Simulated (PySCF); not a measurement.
# C₂H₅Ge₂NO: core binding energies at several levels of theory, part 2 of 3

PySCF 2.14.0. Atoms count from 0. Earlier steps stand in the parts before.

## Step 6: Core holes by ΔSCF: PBE, X2C

The job: settings as JSON, then the geometry in Å.

```
{"job": {"kind": "xps", "xc": "PBE"}, "charge": 0, "multiplicity": 1}
N      3.522052    -0.287695     0.204794
C      2.420165    -0.503675    -0.084616
Ge     0.567816    -0.861194    -0.502027
C     -0.630736    -0.301620     0.948557
Ge    -1.223822     1.126792    -0.290412
O     -0.081385     0.450526    -1.540426
H      0.487984    -2.250555    -1.140305
H     -1.401613    -1.035699     1.222051
H     -0.110772     0.044063     1.852918
H     -2.677071     1.030106    -0.783666
H     -0.833492     2.561751     0.096548
```

With the program's defaults for keys left out, this is: delta-SCF UKS PBE, pcX-2 on the ionised atom, pcseg-1 elsewhere, spin-free X2C.

Output:

```text
ground state, core basis on atom 0 (N), 166 functions
  cycle   1  E = -4396.20056675  |g| = 9.98e-01
  cycle   2  E = -4394.00927857  |g| = 3.05e+00
  cycle   3  E = -4396.37046348  |g| = 4.16e-01
  cycle   4  E = -4396.39804278  |g| = 2.89e-01
  cycle   5  E = -4396.41360196  |g| = 1.51e-01
  cycle   6  E = -4396.41805000  |g| = 5.78e-02
  cycle   7  E = -4396.41881548  |g| = 1.27e-02
  cycle   8  E = -4396.41885829  |g| = 2.57e-03
  cycle   9  E = -4396.41886161  |g| = 7.94e-04
  cycle  10  E = -4396.41886151  |g| = 2.52e-04
  E(ground) = -4396.42794733 Eh
hole in N 1s of atom 0
  cycle   1  E = -4380.86127527  |g| = 1.86e+00
  cycle   2  E = -4375.17004588  |g| = 3.18e+00
  cycle   3  E = -4380.19944859  |g| = 1.59e+00
  cycle   4  E = -4381.26270871  |g| = 8.52e-01
  cycle   5  E = -4381.44024293  |g| = 4.89e-01
  cycle   6  E = -4381.54639828  |g| = 1.72e-01
  cycle   7  E = -4381.56017348  |g| = 7.70e-02
  cycle   8  E = -4381.56208010  |g| = 4.95e-02
  cycle   9  E = -4381.56317725  |g| = 8.85e-03
  cycle  10  E = -4381.56322283  |g| = 1.50e-03
  cycle  11  E = -4381.56322481  |g| = 5.58e-04
  cycle  12  E = -4381.56322336  |g| = 2.83e-04
  E(ion) = -4381.57228770 Eh   <S^2> = 0.7754   hole on atom = 1.000   binding energy = 404.243 eV
ground state, core basis on atom 1 (C), 166 functions
  cycle   1  E = -4396.41106170  |g| = 8.62e-02
  cycle   2  E = -4396.40475576  |g| = 1.76e-01
  cycle   3  E = -4396.41073995  |g| = 6.15e-02
  cycle   4  E = -4396.41156946  |g| = 6.38e-03
  cycle   5  E = -4396.41157737  |g| = 1.73e-03
  cycle   6  E = -4396.41157923  |g| = 6.43e-04
  cycle   7  E = -4396.41157837  |g| = 2.89e-04
  E(ground) = -4396.42086208 Eh
hole in C 1s of atom 1
  cycle   1  E = -4385.17329419  |g| = 1.52e+00
  cycle   2  E = -4378.63529014  |g| = 3.08e+00
  cycle   3  E = -4380.80284387  |g| = 2.07e+00
  cycle   4  E = -4385.26247780  |g| = 1.05e+00
  cycle   5  E = -4383.50860609  |g| = 1.86e+00
  cycle   6  E = -4385.68167488  |g| = 2.77e-01
  cycle   7  E = -4385.67731399  |g| = 3.21e-01
  cycle   8  E = -4385.72028267  |g| = 9.97e-02
  cycle   9  E = -4385.72538486  |g| = 4.25e-02
  cycle  10  E = -4385.72621286  |g| = 1.48e-02
  cycle  11  E = -4385.72633355  |g| = 4.70e-03
  cycle  12  E = -4385.72634168  |g| = 1.71e-03
  cycle  13  E = -4385.72634626  |g| = 5.50e-04
  cycle  14  E = -4385.72634586  |g| = 2.64e-04
  E(ion) = -4385.73545125 Eh   <S^2> = 0.7778   hole on atom = 1.000   binding energy = 290.765 eV
ground state, core basis on atom 3 (C), 166 functions
  cycle   1  E = -4396.40887800  |g| = 7.48e-02
  cycle   2  E = -4396.40806681  |g| = 6.44e-02
  cycle   3  E = -4396.40741925  |g| = 8.48e-02
  cycle   4  E = -4396.40887088  |g| = 2.64e-02
  cycle   5  E = -4396.40904775  |g| = 3.31e-03
  cycle   6  E = -4396.40905224  |g| = 1.24e-03
  cycle   7  E = -4396.40905273  |g| = 2.52e-04
  E(ground) = -4396.41819476 Eh
hole in C 1s of atom 3
  cycle   1  E = -4385.16996605  |g| = 1.53e+00
  cycle   2  E = -4383.69675270  |g| = 2.28e+00
  cycle   3  E = -4385.58390870  |g| = 6.36e-01
  cycle   4  E = -4385.46098294  |g| = 8.29e-01
  cycle   5  E = -4385.74959155  |g| = 1.57e-01
  cycle   6  E = -4385.75392481  |g| = 1.31e-01
  cycle   7  E = -4385.76103875  |g| = 2.21e-02
  cycle   8  E = -4385.76129077  |g| = 5.65e-03
  cycle   9  E = -4385.76130752  |g| = 7.79e-04
  cycle  10  E = -4385.76130930  |g| = 2.56e-04
  E(ion) = -4385.77030673 Eh   <S^2> = 0.7633   hole on atom = 1.000   binding energy = 289.744 eV
ground state, core basis on atom 5 (O), 166 functions
  cycle   1  E = -4396.43749799  |g| = 1.24e-01
  cycle   2  E = -4396.43293211  |g| = 1.63e-01
  cycle   3  E = -4396.43614610  |g| = 1.04e-01
  cycle   4  E = -4396.43812912  |g| = 2.07e-02
  cycle   5  E = -4396.43821948  |g| = 8.93e-03
  cycle   6  E = -4396.43823872  |g| = 3.58e-03
  cycle   7  E = -4396.43823786  |g| = 4.73e-04
  E(ground) = -4396.44684594 Eh
hole in O 1s of atom 5
  cycle   1  E = -4375.87692317  |g| = 2.27e+00
  cycle   2  E = -4374.75401493  |g| = 2.63e+00
  cycle   3  E = -4376.50678668  |g| = 7.30e-01
  cycle   4  E = -4376.21505304  |g| = 1.00e+00
  cycle   5  E = -4376.71575241  |g| = 2.21e-01
  cycle   6  E = -4376.73467911  |g| = 8.84e-02
  cycle   7  E = -4376.73864296  |g| = 3.01e-02
  cycle   8  E = -4376.73911182  |g| = 7.77e-03
  cycle   9  E = -4376.73914418  |g| = 1.13e-03
  cycle  10  E = -4376.73914457  |g| = 3.01e-04
  E(ion) = -4376.74759032 Eh   <S^2> = 0.7582   hole on atom = 1.000   binding energy = 536.044 eV
```

Run time: 19 s. Hardware: 1 thread of Intel Xeon Platinum 8488C, shared host; peak memory 0.62 GiB.

The holes in one table. −ε is the ground-state orbital energy:

```
     hole  stands for                                  environment  ΔSCF (eV)  −ε (eV)   ⟨S²⟩
N1s on N0          N0                             nitrile nitrogen     404.24    380.9  0.775
C1s on C1          C1                               nitrile carbon     290.76    269.9  0.778
C1s on C3          C3                       sp3 CH2 bonded to 2 Ge     289.74    269.9  0.763
O1s on O5          O5  oxygen bonded to 2 Ge, in a 4-membered ring     536.04    510.5  0.758
```

## Step 7: Core holes by ΔSCF: HF, X2C

Same as in step 6 but for these lines:

```diff
@@ -1,2 +1,2 @@
-{"job": {"kind": "xps", "xc": "PBE"}, "charge": 0, "multiplicity": 1}
+{"job": {"kind": "xps", "xc": "HF"}, "charge": 0, "multiplicity": 1}
 N      3.522052    -0.287695     0.204794
```

Level: delta-SCF UKS HF, pcX-2 on the ionised atom, pcseg-1 elsewhere, spin-free X2C.

Output:

```text
ground state, core basis on atom 0 (N), 166 functions
  cycle   1  E = -4392.52485964  |g| = 7.62e-01
  cycle   2  E = -4392.59485148  |g| = 6.68e-01
  cycle   3  E = -4392.68448610  |g| = 7.03e-02
  cycle   4  E = -4392.68661333  |g| = 2.65e-02
  cycle   5  E = -4392.68678693  |g| = 9.92e-03
  cycle   6  E = -4392.68681638  |g| = 3.36e-03
  cycle   7  E = -4392.68682019  |g| = 8.11e-04
  cycle   8  E = -4392.68682047  |g| = 1.54e-04
  E(ground) = -4392.68682047 Eh
hole in N 1s of atom 0
  cycle   1  E = -4377.09333242  |g| = 1.82e+00
  cycle   2  E = -4377.35411804  |g| = 1.24e+00
  cycle   3  E = -4377.77616038  |g| = 2.26e-01
  cycle   4  E = -4377.79592404  |g| = 5.78e-02
  cycle   5  E = -4377.79825109  |g| = 2.78e-02
  cycle   6  E = -4377.80015878  |g| = 2.35e-02
  cycle   7  E = -4377.80186509  |g| = 1.94e-02
  cycle   8  E = -4377.80449614  |g| = 1.27e-02
  cycle   9  E = -4377.80511445  |g| = 4.76e-03
  cycle  10  E = -4377.80513007  |g| = 1.28e-03
  cycle  11  E = -4377.80513306  |g| = 3.74e-04
  E(ion) = -4377.80513306 Eh   <S^2> = 1.0087   hole on atom = 1.000   binding energy = 404.951 eV
ground state, core basis on atom 1 (C), 166 functions
  cycle   1  E = -4392.68153568  |g| = 3.44e-02
  cycle   2  E = -4392.68163934  |g| = 2.02e-02
  cycle   3  E = -4392.68171686  |g| = 6.72e-03
  cycle   4  E = -4392.68172664  |g| = 3.01e-04
  E(ground) = -4392.68172664 Eh
hole in C 1s of atom 1
  cycle   1  E = -4381.41419941  |g| = 1.49e+00
  cycle   2  E = -4381.60622338  |g| = 1.00e+00
  cycle   3  E = -4381.91787678  |g| = 3.10e-01
  cycle   4  E = -4381.95499502  |g| = 5.66e-02
  cycle   5  E = -4381.95759603  |g| = 2.89e-02
  cycle   6  E = -4381.95985959  |g| = 2.80e-02
  cycle   7  E = -4381.96162100  |g| = 2.78e-02
  cycle   8  E = -4381.96384513  |g| = 2.74e-02
  cycle   9  E = -4381.97484594  |g| = 2.60e-02
  cycle  10  E = -4381.97548168  |g| = 4.63e-03
  cycle  11  E = -4381.97555977  |g| = 2.85e-03
  cycle  12  E = -4381.97552709  |g| = 3.62e-03
  cycle  13  E = -4381.97559058  |g| = 3.57e-04
  cycle  14  E = -4381.97559083  |g| = 2.44e-04
  E(ion) = -4381.97559083 Eh   <S^2> = 1.3371   hole on atom = 1.000   binding energy = 291.329 eV
ground state, core basis on atom 3 (C), 166 functions
  cycle   1  E = -4392.67975901  |g| = 3.51e-02
  cycle   2  E = -4392.67998427  |g| = 8.90e-03
  cycle   3  E = -4392.68000133  |g| = 5.38e-03
  cycle   4  E = -4392.68000820  |g| = 1.39e-03
  cycle   5  E = -4392.68000876  |g| = 3.57e-04
  E(ground) = -4392.68000876 Eh
hole in C 1s of atom 3
  cycle   1  E = -4381.41936533  |g| = 1.50e+00
  cycle   2  E = -4381.73048989  |g| = 8.90e-01
  cycle   3  E = -4382.00094086  |g| = 1.24e-01
  cycle   4  E = -4382.00707490  |g| = 4.57e-02
  cycle   5  E = -4382.00811037  |g| = 1.83e-02
  cycle   6  E = -4382.00868644  |g| = 1.00e-02
  cycle   7  E = -4382.00894817  |g| = 5.39e-03
  cycle   8  E = -4382.00898865  |g| = 1.95e-03
  cycle   9  E = -4382.00899645  |g| = 5.61e-04
  cycle  10  E = -4382.00899713  |g| = 3.25e-04
  E(ion) = -4382.00899713 Eh   <S^2> = 0.7951   hole on atom = 1.000   binding energy = 290.373 eV
ground state, core basis on atom 5 (O), 166 functions
  cycle   1  E = -4392.71017312  |g| = 4.63e-02
  cycle   2  E = -4392.71042843  |g| = 1.81e-02
  cycle   3  E = -4392.71048506  |g| = 8.36e-03
  cycle   4  E = -4392.71049802  |g| = 1.15e-03
  cycle   5  E = -4392.71049845  |g| = 3.94e-04
  E(ground) = -4392.71049845 Eh
hole in O 1s of atom 5
  cycle   1  E = -4372.14986536  |g| = 2.21e+00
  cycle   2  E = -4372.64524391  |g| = 1.27e+00
  cycle   3  E = -4373.00270777  |g| = 1.07e-01
  cycle   4  E = -4373.00614759  |g| = 2.77e-02
  cycle   5  E = -4373.00658223  |g| = 1.73e-02
  cycle   6  E = -4373.00682613  |g| = 7.90e-03
  cycle   7  E = -4373.00689124  |g| = 2.96e-03
  cycle   8  E = -4373.00690098  |g| = 8.10e-04
  cycle   9  E = -4373.00690185  |g| = 3.11e-04
  E(ion) = -4373.00690185 Eh   <S^2> = 0.7730   hole on atom = 1.000   binding energy = 536.162 eV
```

Run time: 33 s. Hardware: 1 thread of Intel Xeon Platinum 8488C, shared host; peak memory 0.71 GiB.

Binding energies by hole, beside the orbital energy of the ground state; the difference holds orbital relaxation and, for a density functional, its self-interaction error:

```
     hole  stands for                                  environment          ΔSCF (eV)  −ε (eV)   ⟨S²⟩
N1s on N0          N0                             nitrile nitrogen  404.95 (doubtful)    424.3  1.009
C1s on C1          C1                               nitrile carbon  291.33 (doubtful)    306.6  1.337
C1s on C3          C3                       sp3 CH2 bonded to 2 Ge             290.37    306.4  0.795
O1s on O5          O5  oxygen bonded to 2 Ge, in a 4-membered ring             536.16    559.5  0.773
```

Doubtful: the ion did not converge, its hole moved, or its ⟨S²⟩ is well above 0.75.

## Step 8: Core-electron binding energies: SCAN, X2C

Same as in step 7 but for these lines:

```diff
@@ -1,2 +1,2 @@
-{"job": {"kind": "xps", "xc": "HF"}, "charge": 0, "multiplicity": 1}
+{"job": {"kind": "xps", "basis": "pcX-1"}, "charge": 0, "multiplicity": 1}
 N      3.522052    -0.287695     0.204794
```

With the program's defaults for keys left out, this is: delta-SCF UKS SCAN, pcX-1 on the ionised atom, pcseg-1 elsewhere, spin-free X2C.

Output:

```text
ground state, core basis on atom 0 (N), 145 functions
  cycle   1  E = -4396.90418562  |g| = 8.94e-01
  cycle   2  E = -4395.72503969  |g| = 2.40e+00
  cycle   3  E = -4397.05305828  |g| = 3.25e-01
  cycle   4  E = -4397.07626212  |g| = 1.43e-01
  cycle   5  E = -4397.08129705  |g| = 4.77e-02
  cycle   6  E = -4397.08196871  |g| = 8.69e-03
  cycle   7  E = -4397.08196493  |g| = 1.07e-02
  cycle   8  E = -4397.08198716  |g| = 1.09e-03
  cycle   9  E = -4397.08198758  |g| = 2.89e-04
  E(ground) = -4397.35389979 Eh
hole in N 1s of atom 0
  cycle   1  E = -4381.48972744  |g| = 1.84e+00
  cycle   2  E = -4376.36257475  |g| = 2.93e+00
  cycle   3  E = -4381.00172488  |g| = 1.46e+00
  cycle   4  E = -4381.95373965  |g| = 7.32e-01
  cycle   5  E = -4382.12286706  |g| = 3.85e-01
  cycle   6  E = -4382.18039843  |g| = 1.34e-01
  cycle   7  E = -4382.18986391  |g| = 4.82e-02
  cycle   8  E = -4382.19094243  |g| = 2.91e-02
  cycle   9  E = -4382.19140035  |g| = 1.22e-02
  cycle  10  E = -4382.19151309  |g| = 5.02e-03
  cycle  11  E = -4382.19156842  |g| = 2.51e-03
  cycle  12  E = -4382.19158056  |g| = 6.78e-04
  cycle  13  E = -4382.19158046  |g| = 3.93e-04
  E(ion) = -4382.46379714 Eh   <S^2> = 0.8189   hole on atom = 1.000   binding energy = 405.180 eV
ground state, core basis on atom 1 (C), 145 functions
  cycle   1  E = -4397.07710470  |g| = 7.84e-02
  cycle   2  E = -4397.06510634  |g| = 2.41e-01
  cycle   3  E = -4397.07837572  |g| = 1.12e-02
  cycle   4  E = -4397.07840890  |g| = 4.18e-03
  cycle   5  E = -4397.07841440  |g| = 1.23e-03
  cycle   6  E = -4397.07841647  |g| = 5.40e-04
  cycle   7  E = -4397.07841573  |g| = 1.79e-04
  E(ground) = -4397.35386888 Eh
hole in C 1s of atom 1
  cycle   1  E = -4385.80514261  |g| = 1.50e+00
  cycle   2  E = -4379.83026036  |g| = 2.84e+00
  cycle   3  E = -4381.54481143  |g| = 2.01e+00
  cycle   4  E = -4386.02995690  |g| = 8.72e-01
  cycle   5  E = -4386.25177317  |g| = 4.87e-01
  cycle   6  E = -4386.21402740  |g| = 4.42e-01
  cycle   7  E = -4386.35339762  |g| = 1.06e-01
  cycle   8  E = -4386.35772399  |g| = 5.71e-02
  cycle   9  E = -4386.35959747  |g| = 1.74e-02
  cycle  10  E = -4386.35988531  |g| = 6.02e-03
  cycle  11  E = -4386.35995534  |g| = 3.61e-03
  cycle  12  E = -4386.35999006  |g| = 2.69e-03
  cycle  13  E = -4386.36000642  |g| = 1.39e-03
  cycle  14  E = -4386.36000816  |g| = 3.41e-04
  E(ion) = -4386.63399018 Eh   <S^2> = 0.8226   hole on atom = 1.000   binding energy = 291.703 eV
ground state, core basis on atom 3 (C), 145 functions
  cycle   1  E = -4397.07962613  |g| = 6.10e-02
  cycle   2  E = -4397.07471172  |g| = 1.55e-01
  cycle   3  E = -4397.08028029  |g| = 2.80e-02
  cycle   4  E = -4397.08046996  |g| = 6.09e-03
  cycle   5  E = -4397.08047735  |g| = 2.30e-03
  cycle   6  E = -4397.08047970  |g| = 7.88e-04
  cycle   7  E = -4397.08048114  |g| = 2.69e-04
  E(ground) = -4397.35385314 Eh
hole in C 1s of atom 3
  cycle   1  E = -4385.80740995  |g| = 1.51e+00
  cycle   2  E = -4384.77163082  |g| = 2.00e+00
  cycle   3  E = -4386.25826321  |g| = 5.71e-01
  cycle   4  E = -4386.21972452  |g| = 6.42e-01
  cycle   5  E = -4386.39449410  |g| = 1.23e-01
  cycle   6  E = -4386.39659825  |g| = 1.08e-01
  cycle   7  E = -4386.40164478  |g| = 1.33e-02
  cycle   8  E = -4386.40174370  |g| = 3.95e-03
  cycle   9  E = -4386.40175834  |g| = 1.15e-03
  cycle  10  E = -4386.40175916  |g| = 4.11e-04
  E(ion) = -4386.67389051 Eh   <S^2> = 0.7719   hole on atom = 1.000   binding energy = 290.617 eV
ground state, core basis on atom 5 (O), 145 functions
  cycle   1  E = -4397.08569502  |g| = 4.40e-02
  cycle   2  E = -4397.08476990  |g| = 7.25e-02
  cycle   3  E = -4397.08605959  |g| = 1.25e-02
  cycle   4  E = -4397.08606064  |g| = 1.11e-02
  cycle   5  E = -4397.08608969  |g| = 1.52e-03
  cycle   6  E = -4397.08609099  |g| = 8.64e-04
  cycle   7  E = -4397.08608973  |g| = 8.52e-05
  E(ground) = -4397.35650977 Eh
hole in O 1s of atom 5
  cycle   1  E = -4376.49058096  |g| = 2.23e+00
  cycle   2  E = -4375.75327628  |g| = 2.33e+00
  cycle   3  E = -4377.17439511  |g| = 6.32e-01
  cycle   4  E = -4377.02536751  |g| = 7.81e-01
  cycle   5  E = -4377.33023409  |g| = 1.62e-01
  cycle   6  E = -4377.34112457  |g| = 5.79e-02
  cycle   7  E = -4377.34295918  |g| = 1.63e-02
  cycle   8  E = -4377.34309842  |g| = 4.87e-03
  cycle   9  E = -4377.34311184  |g| = 1.49e-03
  cycle  10  E = -4377.34311118  |g| = 2.63e-04
  E(ion) = -4377.61520560 Eh   <S^2> = 0.7643   hole on atom = 1.000   binding energy = 537.188 eV
```

It took 24 s on 1 thread of Intel Xeon Platinum 8488C, shared host; peak memory 0.48 GiB.

The holes in one table. −ε is the ground-state orbital energy:

```
     hole  stands for                                  environment  ΔSCF (eV)  −ε (eV)   ⟨S²⟩
N1s on N0          N0                             nitrile nitrogen     405.18    386.1  0.819
C1s on C1          C1                               nitrile carbon     291.70    274.4  0.823
C1s on C3          C3                       sp3 CH2 bonded to 2 Ge     290.62    274.4  0.772
O1s on O5          O5  oxygen bonded to 2 Ge, in a 4-membered ring     537.19    516.4  0.764
```

## Step 9: Core-electron binding energies: SCAN, X2C

Same as in step 8 but for these lines:

```diff
@@ -1,2 +1,2 @@
-{"job": {"kind": "xps", "basis": "pcX-1"}, "charge": 0, "multiplicity": 1}
+{"job": {"kind": "xps", "basis": "def2-TZVP"}, "charge": 0, "multiplicity": 1}
 N      3.522052    -0.287695     0.204794
```

Level: delta-SCF UKS SCAN, def2-TZVP on the ionised atom, pcseg-1 elsewhere, spin-free X2C.

Output:

```text
ground state, core basis on atom 0 (N), 152 functions
  cycle   1  E = -4396.93144485  |g| = 9.02e-01
  cycle   2  E = -4395.74165550  |g| = 2.41e+00
  cycle   3  E = -4397.08226509  |g| = 3.31e-01
  cycle   4  E = -4397.10662868  |g| = 1.40e-01
  cycle   5  E = -4397.11144438  |g| = 4.78e-02
  cycle   6  E = -4397.11213252  |g| = 6.30e-03
  cycle   7  E = -4397.11214451  |g| = 3.16e-03
  cycle   8  E = -4397.11214707  |g| = 2.57e-03
  cycle   9  E = -4397.11214953  |g| = 2.88e-04
  E(ground) = -4397.38467575 Eh
hole in N 1s of atom 0
  cycle   1  E = -4381.51523925  |g| = 1.78e+00
  cycle   2  E = -4376.38499969  |g| = 2.77e+00
  cycle   3  E = -4380.81743140  |g| = 1.55e+00
  cycle   4  E = -4382.02312726  |g| = 6.00e-01
  cycle   5  E = -4382.11870395  |g| = 4.36e-01
  cycle   6  E = -4382.19247352  |g| = 1.30e-01
  cycle   7  E = -4382.20082185  |g| = 5.39e-02
  cycle   8  E = -4382.20236044  |g| = 2.58e-02
  cycle   9  E = -4382.20272725  |g| = 1.16e-02
  cycle  10  E = -4382.20285043  |g| = 5.02e-03
  cycle  11  E = -4382.20290172  |g| = 2.87e-03
  cycle  12  E = -4382.20291711  |g| = 8.03e-04
  cycle  13  E = -4382.20291688  |g| = 4.69e-04
  E(ion) = -4382.47524325 Eh   <S^2> = 0.8193   hole on atom = 1.000   binding energy = 405.706 eV
ground state, core basis on atom 1 (C), 152 functions
  cycle   1  E = -4397.10390005  |g| = 2.78e-02
  cycle   2  E = -4397.10261555  |g| = 7.97e-02
  cycle   3  E = -4397.10405046  |g| = 7.80e-03
  cycle   4  E = -4397.10406594  |g| = 1.31e-03
  cycle   5  E = -4397.10406746  |g| = 2.87e-04
  E(ground) = -4397.38008248 Eh
hole in C 1s of atom 1
  cycle   1  E = -4385.82915948  |g| = 1.46e+00
  cycle   2  E = -4379.93033284  |g| = 2.68e+00
  cycle   3  E = -4381.47863827  |g| = 2.04e+00
  cycle   4  E = -4386.04556336  |g| = 8.48e-01
  cycle   5  E = -4386.27714167  |g| = 4.64e-01
  cycle   6  E = -4386.30671367  |g| = 3.00e-01
  cycle   7  E = -4386.36686770  |g| = 7.10e-02
  cycle   8  E = -4386.36930629  |g| = 3.55e-02
  cycle   9  E = -4386.37006800  |g| = 9.28e-03
  cycle  10  E = -4386.37018029  |g| = 4.92e-03
  cycle  11  E = -4386.37024140  |g| = 2.88e-03
  cycle  12  E = -4386.37027023  |g| = 1.75e-03
  cycle  13  E = -4386.37027466  |g| = 8.39e-04
  cycle  14  E = -4386.37027736  |g| = 3.73e-04
  E(ion) = -4386.64434040 Eh   <S^2> = 0.8152   hole on atom = 1.000   binding energy = 292.134 eV
ground state, core basis on atom 3 (C), 152 functions
  cycle   1  E = -4397.10271324  |g| = 3.19e-02
  cycle   2  E = -4397.10127467  |g| = 8.43e-02
  cycle   3  E = -4397.10292390  |g| = 1.32e-02
  cycle   4  E = -4397.10296416  |g| = 2.64e-03
  cycle   5  E = -4397.10296808  |g| = 1.40e-03
  cycle   6  E = -4397.10296599  |g| = 2.45e-04
  E(ground) = -4397.37681697 Eh
hole in C 1s of atom 3
  cycle   1  E = -4385.82801121  |g| = 1.48e+00
  cycle   2  E = -4384.85932948  |g| = 1.83e+00
  cycle   3  E = -4386.22654334  |g| = 6.27e-01
  cycle   4  E = -4386.24347963  |g| = 6.09e-01
  cycle   5  E = -4386.39890987  |g| = 1.30e-01
  cycle   6  E = -4386.40165940  |g| = 1.12e-01
  cycle   7  E = -4386.40711674  |g| = 1.25e-02
  cycle   8  E = -4386.40720633  |g| = 3.86e-03
  cycle   9  E = -4386.40721802  |g| = 1.18e-03
  cycle  10  E = -4386.40722142  |g| = 4.27e-04
  E(ion) = -4386.67956369 Eh   <S^2> = 0.7703   hole on atom = 1.000   binding energy = 291.087 eV
ground state, core basis on atom 5 (O), 152 functions
  cycle   1  E = -4397.12909747  |g| = 7.44e-02
  cycle   2  E = -4397.12380239  |g| = 1.81e-01
  cycle   3  E = -4397.13007204  |g| = 1.61e-02
  cycle   4  E = -4397.13011941  |g| = 6.15e-03
  cycle   5  E = -4397.13012814  |g| = 3.24e-03
  cycle   6  E = -4397.13013014  |g| = 9.09e-04
  cycle   7  E = -4397.13012681  |g| = 2.52e-04
  E(ground) = -4397.40038777 Eh
hole in O 1s of atom 5
  cycle   1  E = -4376.52990341  |g| = 2.15e+00
  cycle   2  E = -4375.84793186  |g| = 2.09e+00
  cycle   3  E = -4377.14677182  |g| = 7.12e-01
  cycle   4  E = -4377.08178034  |g| = 7.43e-01
  cycle   5  E = -4377.34803801  |g| = 1.89e-01
  cycle   6  E = -4377.36317609  |g| = 6.02e-02
  cycle   7  E = -4377.36517785  |g| = 1.44e-02
  cycle   8  E = -4377.36528885  |g| = 5.14e-03
  cycle   9  E = -4377.36530309  |g| = 1.36e-03
  cycle  10  E = -4377.36530326  |g| = 2.74e-04
  E(ion) = -4377.63693547 Eh   <S^2> = 0.7638   hole on atom = 1.000   binding energy = 537.791 eV
```

It took 26 s on 1 thread of Intel Xeon Platinum 8488C, shared host; peak memory 0.48 GiB.

The holes in one table. −ε is the ground-state orbital energy:

```
     hole  stands for                                  environment  ΔSCF (eV)  −ε (eV)   ⟨S²⟩
N1s on N0          N0                             nitrile nitrogen     405.71    386.2  0.819
C1s on C1          C1                               nitrile carbon     292.13    274.4  0.815
C1s on C3          C3                       sp3 CH2 bonded to 2 Ge     291.09    274.4  0.770
O1s on O5          O5  oxygen bonded to 2 Ge, in a 4-membered ring     537.79    516.5  0.764
```

[end of part 2 of 3]
